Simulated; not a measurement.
# wB97X/def2-TZVPPD run of HBS (hydrogen boron sulfide)

Aim: the electronic atomisation energy of HBS (hydrogen boron sulfide) at wB97X/def2-TZVPPD, from 4 runs. 

The calculation is run with an electronic-structure code.

56 further runs of the same task are left out: 3 that didn't finish, 53 set aside as unsound or not needed.

### Step 1. Starting point

The species is HBS (3 atoms), meant as a singlet with charge 0. SMILES: `B=S`. Geometry: relaxed at PBE0-D4/def2-TZVP.

Bond lengths: B1–S2 1.598 Å, B1–H3 1.175 Å. Angles: S2–B1–H3 180.0°.

### Step 2. A single-point energy at wB97X/def2-TZVPPD

run.yaml reads:

```yaml
crystal:
  periodic: [false, false, false]
  atoms:
    - {symbol: B, position_ang: [-0.038660, -0.014560, 0.134750]}
    - {symbol: S, position_ang: [0.399170, 0.147640, -1.393290]}
    - {symbol: H, position_ang: [-0.360510, -0.133080, 1.258530]}
basis:
  gaussian:
    orbitals: def2-TZVPPD.json
hamiltonian:
  xc: {name: wB97X}
accuracy: high
output: {orbitals: {seedname: orbitals}}
```

The basis set def2-TZVPPD is read from a file made from the Basis Set Exchange's data (not shown).

The run is started by

```bash
$ dft run run.yaml --threads 1 --pin off --max-ram 3480MiB --events-out events.jsonl --progress --plain --runs-dir runs
```

Standard output:

```text
Warning: RAYON_NUM_THREADS=1 ignored (pool sized by the plan → 1); use --threads N
Functional definition: wB97X
  name "wB97X"
  parameter omega = 0.3/bohr
  parameter cx = 0.157706
  parameter cx1 = 0.726479
  parameter cx2 = 1.04760
  parameter cx3 = -5.70635
  parameter cx4 = 13.2794
  parameter css1 = -4.33879
  parameter css2 = 18.2308
  parameter css3 = -31.7430
  parameter css4 = 17.2901
  parameter cos1 = 2.37031
  parameter cos2 = -11.3995
  parameter cos3 = 6.58405
  parameter cos4 = -3.78132
  exchange = spin_sum(e_x_unif_sr(omega)*poly(b97_u_x, 1 - cx, cx1, cx2, cx3, cx4)) + cx*exact_x_sr(omega)
      + exact_x_lr(omega)
  correlation = spin_sum(e_c_pw_same_spin*poly(b97_u_same, 1, css1, css2, css3, css4))
      + integral(e_c_pw_opposite_spin*poly(b97_u_opposite, 1, cos1, cos2, cos3, cos4))
1398 factors; integrals over basis functions are off by at most 4.0e-9 eV
329 factors; integrals over basis functions are off by at most 1.8e-9 eV
mean field evaluation 1: about -11527.5815 eV, gradient 1.5e1 eV
mean field evaluation 2: about -11527.9430 eV, gradient 1.2e1 eV
mean field evaluation 4: about -11528.2832 eV, gradient 8.2e-1 eV
mean field evaluation 8: about -11528.2861 eV, gradient 3.6e-2 eV
mean field evaluation 16: about -11528.2861 eV, gradient 5.9e-6 eV
mean field -11528.28609774 eV, -423.6566999389 hartree, gradient 3.2e-8 eV, S^2 0.000000; 0 other end points of the search recorded, 0 dependent functions left out
reference -11528.28609377 eV, -423.6566997931 hartree; 11, 11 occupied and 94, 94 virtual orbitals, 1398 factors
Total energy: -11528.28609377 eV, -423.6566997931 hartree
```

Wall time 13 s (1 thread of Arm Neoverse V1, shared host); peak memory 0.33 GiB.

### Step 3. The B atom at the same level

job.yaml reads:

```yaml
basis:
  gaussian: {orbitals: def2-TZVPPD.json}
crystal:
  periodic: [false, false, false]
  atoms:
    - {symbol: B, position_ang: [0.000000, 0.000000, 0.000000]}
total_charge: 0
magnetization: {spin_polarized: true, initial_magnetization: 1}
hamiltonian: {xc: {name: wB97X}}
accuracy: high
```

The basis set def2-TZVPPD is read from a file made from the Basis Set Exchange's data (not shown).

Run the same way, it converges to -24.65161 Eh (log not shown).

### Step 4. The H atom at the same level

input.yaml reads:

```yaml
basis:
  gaussian:
    orbitals: def2-TZVPPD.json
crystal:
  periodic: [false, false, false]
  atoms:
    - {symbol: H, position_ang: [0.000000, 0.000000, 0.000000]}
magnetization:
  spin_polarized: true
  initial_magnetization: 1
hamiltonian:
  xc: {name: wB97X}
accuracy: high
```

The basis set def2-TZVPPD is read from a file made from the Basis Set Exchange's data (not shown).

The run is started by

```bash
$ dft run input.yaml --threads 1 --pin off --max-ram 3480MiB --events-out events.jsonl --progress --plain --runs-dir runs
```

Standard output:

```text
Warning: RAYON_NUM_THREADS=1 ignored (pool sized by the plan → 1); use --threads N
[... 17 set-up lines as earlier in the session ...]
      + exact_x_lr(omega)
[... 1 set-up line as earlier in the session ...]
      + integral(e_c_pw_opposite_spin*poly(b97_u_opposite, 1, cos1, cos2, cos3, cos4))
117 factors; integrals over basis functions are off by at most 2.6e-9 eV
61 factors; integrals over basis functions are off by at most 8.8e-10 eV
mean field evaluation 1: about -13.6231 eV, gradient 1.1e0 eV
mean field evaluation 2: about -13.6420 eV, gradient 3.2e-1 eV
mean field evaluation 4: about -13.6436 eV, gradient 2.6e-2 eV
mean field evaluation 8: about -13.6436 eV, gradient 2.9e-7 eV
mean field -13.64358533 eV, -0.5013925129 hartree, gradient 2.8e-10 eV, S^2 0.750000; 0 other end points of the search recorded, 0 dependent functions left out
reference -13.64358558 eV, -0.5013925221 hartree; 1, 0 occupied and 16, 17 virtual orbitals, 117 factors
Total energy: -13.64358558 eV, -0.5013925221 hartree
```

Wall time 0.67 s (1 thread of Arm Neoverse V1, shared host).

### Step 5. The S atom at the same level

run.yaml reads:

```yaml
crystal:
  periodic: [false, false, false]
  atoms:
    - symbol: S
      position_ang: [0.000000, 0.000000, 0.000000]
basis:
  gaussian: {orbitals: def2-TZVPPD.json}
magnetization: {spin_polarized: true, initial_magnetization: 2}
hamiltonian: {xc: {name: wB97X}}
accuracy: high
```

The basis set def2-TZVPPD is read from a file made from the Basis Set Exchange's data (not shown).

Run the same way, it converges to -398.10851 Eh (log not shown).

### Step 6. What came out

Level: wB97X/def2-TZVPPD.

```
                     quantity          value
       molecule: total energy  -423.65670 Eh
        molecule: HOMO energy      -10.85 eV
        molecule: LUMO energy        0.90 eV
      molecule: HOMO–LUMO gap       11.76 eV
         B atom: total energy   -24.65161 Eh
                 B atom: ⟨S²⟩          0.754
         H atom: total energy    -0.50139 Eh
                 H atom: ⟨S²⟩          0.750
         S atom: total energy  -398.10851 Eh
                 S atom: ⟨S²⟩          2.005
electronic atomisation energy      10.754 eV
```

Taking the molecule apart into free atoms costs 10.75 eV (248 kcal/mol), before zero-point energy and without spin-orbit coupling.
